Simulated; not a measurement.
# C2H6AlN, SMILES N=C[CH2][AlH2]: energies of removing a hydrogen

Computed with an electronic-structure code, Python API.

Contents of `c2h6aln.xyz`:
```text
10

N    -1.47900   -0.88300   -1.36340
C    -0.82790   -0.11030   -0.59070
C     0.40220   -0.65480   -0.00650
Al    1.41950    0.68560    1.18820
H    -2.39370   -0.48080   -1.81070
H    -1.15120    0.92090   -0.36730
H     0.22430   -1.55420    0.61640
H     1.17670   -0.92250   -0.81040
H     0.65850    1.02380    2.63460
H     2.05360    1.92410    0.51270
```

Notebook, run cell by cell (the value of a cell's last expression is shown):

```python
import dft as az
```

```python
def energy_of(molecule, charge=0, unpaired=0):
    calc = (
        molecule.calculation()
        .basis(gaussian="6-31G*")
        .functional("cam_b3lyp")
    )
    if charge:
        calc = calc.charge(charge)
    if unpaired:
        calc = calc.spin("collinear", total=unpaired)
    return calc.run(threads=1).report["free_energy_ev"]
```

```python
def without(molecule, index):
    rest = az.Crystal.molecule()
    for i, site in enumerate(molecule.cartesian_sites):
        if i != index:
            rest = rest.atom(site.symbol, site.position_ang)
    return rest
```

```python
system = az.Crystal.molecule_from_extxyz("c2h6aln.xyz")
```

```python
whole = energy_of(system, 0)
hydrogen = energy_of(az.Crystal.molecule().atom("H", (0, 0, 0)), 0, 1)
print(f"E(molecule) = {whole:.5f} eV, E(H) = {hydrogen:.5f} eV")
for index in [4, 5, 7]:
    radical = energy_of(without(system, index), 0, 1)
    print(f"H{index}: homolysis {96.485332 * (radical + hydrogen - whole):.1f} kJ/mol")
```

    E(molecule) = -10254.22404 eV, E(H) = -13.51936 eV
    H4: homolysis 376.2 kJ/mol
    H5: homolysis 423.5 kJ/mol
    H7: homolysis 432.7 kJ/mol

What to keep in mind:
- Total energies depend on the basis set; only differences at equal settings carry meaning.
- The geometry is a force-field or estimated start, not a minimum of this method, and the basis set is short of its limit. All parts are taken at fixed geometry, without zero-point energy.
- It ran for 19 s on 1 thread of Arm Neoverse V1, with other jobs on the host, peak memory 0.26 GiB.

(Lines on the test bed's own set-up are left out of the output.)
